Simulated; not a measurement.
# PtF2: what a guessed cell relaxes into

Where does this trial cell of PtF2 go when cell and atoms are let free?

Method: DFT PBE+D3(BJ), scalar-relativistic, plane waves, PAW.

1 further run of the same task is left out (it didn't finish).

### Step 1. Starting point

It takes space group R-3m (No. 166, trigonal). The conventional cell has a = 2.819 Å, b = 2.819 Å, c = 14.024 Å, α = 90.00°, β = 90.00°, γ = 120.00°. Pt (site symmetry -3m) has 6 F at 2.00 Å as nearest neighbours. F (site symmetry 3m) has 3 Pt at 2.00 Å as nearest neighbours.

Structure file:

```cif
data_structure
_symmetry_space_group_name_H-M 'R-3m:H'
_symmetry_Int_Tables_number 166
_cell_length_a 2.8186
_cell_length_b 2.8186
_cell_length_c 14.0236
_cell_angle_alpha 90.000
_cell_angle_beta 90.000
_cell_angle_gamma 120.000
_cell_volume 96.48
loop_
_atom_site_label
_atom_site_type_symbol
_atom_site_symmetry_multiplicity
_atom_site_Wyckoff_symbol
_atom_site_fract_x
_atom_site_fract_y
_atom_site_fract_z
_atom_site_occupancy
Pt1 Pt 3 b 0.33333 0.66667 0.16667 1
F1 F 6 c 0.66667 0.33333 0.08388 1
```

A structure generator made this guess: close-packed anion layers stacked AB|C, with sites between them filled layer by layer (R-3m, No. 166). The dimensions are guesses.

### Step 2. A first look at the guess

Input file input.yaml:

```yaml
crystal:
  lattice:
    - [1.40929898, 0.81365914, 4.67453191]
    - [-1.40929898, 0.81365914, 4.67453191]
    - [0.0, -1.62731829, 4.67453191]
  atoms:
    - { symbol: Pt, position: [0.5, 0.5, 0.5] }
    - { symbol: F, position: [0.75054621, 0.75054621, 0.75054621] }
    - { symbol: F, position: [0.24945379, 0.24945379, 0.24945379] }
basis:
  ecutwfc: 420
kpoints:
  mp_grid: { grid: [6, 6, 6] }
hamiltonian:
  xc: pbe
  dispersion: d3bj
scf:
  occupations: { method: gaussian, width: 0.1 }
  lower_state_search: "off"
output:
  forces: true
  stress: true
  eigenvalues: true
```

Command:

```
> dft run input.yaml --threads 1 --pin off --max-ram 2560MiB --backend cpu --events-out ev --progress --plain --runs-dir out
```

The program printed, shortened:

```text
[...]
SCF converged after 8 iterations
Free energy (F): -14132.628638 eV
[...]
E sigma→0 (E₀):  -14132.617177 eV
Entropy (-TS):   -0.022920 eV (-7.640 meV/atom)
Fermi energy:    15.285312 eV
[...]
--- Forces (eV/Å), atoms counted from 1 ---
  atom   1  Pt     0.00000000     0.00000000    -0.00000000
  atom   2  F      0.00000000     0.00000000    -6.47143978
  atom   3  F     -0.00000000    -0.00000000     6.47143978
[...]
--- Stress (GPa, compression-positive) ---
       94.822133      -0.000000      -0.000000
       -0.000000      94.822133       0.000000
       -0.000000       0.000000      75.639291
  P = ⅓ Tr σ = 88.4279 GPa (884.279 kbar)
--- Band table (eV; the first three rows and the last of 32) ---
  k-point 0: bands = ["-84.0515", "-38.5361", "-38.3216", "-38.3216", "-12.4727", "-11.4046", "3.7630", "5.3658", "5.3658", "8.0239", "8.0239", "8.1231", "11.3799", "11.3799", "11.9765", "14.9544", "14.9834", "14.9834", "21.5093", "25.2837"]
[...]
```

Run time: 1.1 s. Hardware: 1 thread of Arm Neoverse V2, shared host; peak memory 0.28 GiB.

Read-out: pressure 88.4 GPa, largest force 6.47 eV/Å, gap on this mesh none (metal). A guess like this is first relaxed loosely on the coarse mesh.

### Step 3. Spin check on a coarse mesh

Edit input.yaml of step 2 so:

```diff
@@ -6,3 +6,3 @@
   atoms:
-    - { symbol: Pt, position: [0.5, 0.5, 0.5] }
+    - { symbol: Pt, position: [0.5, 0.5, 0.5], spin: 1.0 }
     - { symbol: F, position: [0.75054621, 0.75054621, 0.75054621] }
@@ -23 +23,4 @@
   eigenvalues: true
+  populations: true
+magnetization:
+  spin_polarized: true
```

Command:

```
> dft run input.yaml --threads 1 --pin off --max-ram 2560MiB --backend cpu --events-out ev --progress --plain --runs-dir out
```

The program printed, shortened:

```text
[...]
SCF converged after 14 iterations
an eigenvalue changed by more than its tolerance at an iteration that met the thresholds in force, so the SCF went on 1 time: the last check found none over its tolerance
Magnetization: 1.9957 μB (16.9978 up, 15.0022 down)
Absolute magnetization: 2.0076 μB (∫|ρ↑−ρ↓|, with the PAW one-centre terms)
[...]
      102.698000       0.000000       0.000000
        0.000000     102.698000       0.000000
        0.000000       0.000000      76.171331
  P = ⅓ Tr σ = 93.8558 GPa (938.558 kbar)
--- Band table (eV; the first three rows and the last of 64) ---
[... band rows left out ...]
[...]
--- Löwdin populations: 3 sites ---
  site symbol       q [e]    m [muB]
     0     Pt     16.9645     1.3943
     1      F      7.4549     0.2940
     2      F      7.4549     0.2940
  spilling = 0.003932 (of n_electrons = 32.000000)
```

Wall time 4 s (1 thread of Arm Neoverse V2, shared host); peak memory 0.29 GiB.

Per atom:

```csv
atom,moment in the atom's sphere (μB),Löwdin electrons
Pt1,1.12,16.96
F2,0.27,7.45
F3,0.27,7.45
```

The same cell is solved with trial moments on Pt. The largest site moment that stays is 1.12 μB and the cell's total 2.00 μB. The workflow keeps spin only above 0.25 μB on a site, so spin is kept from here on.

(Part 1 of 3 ends here.)
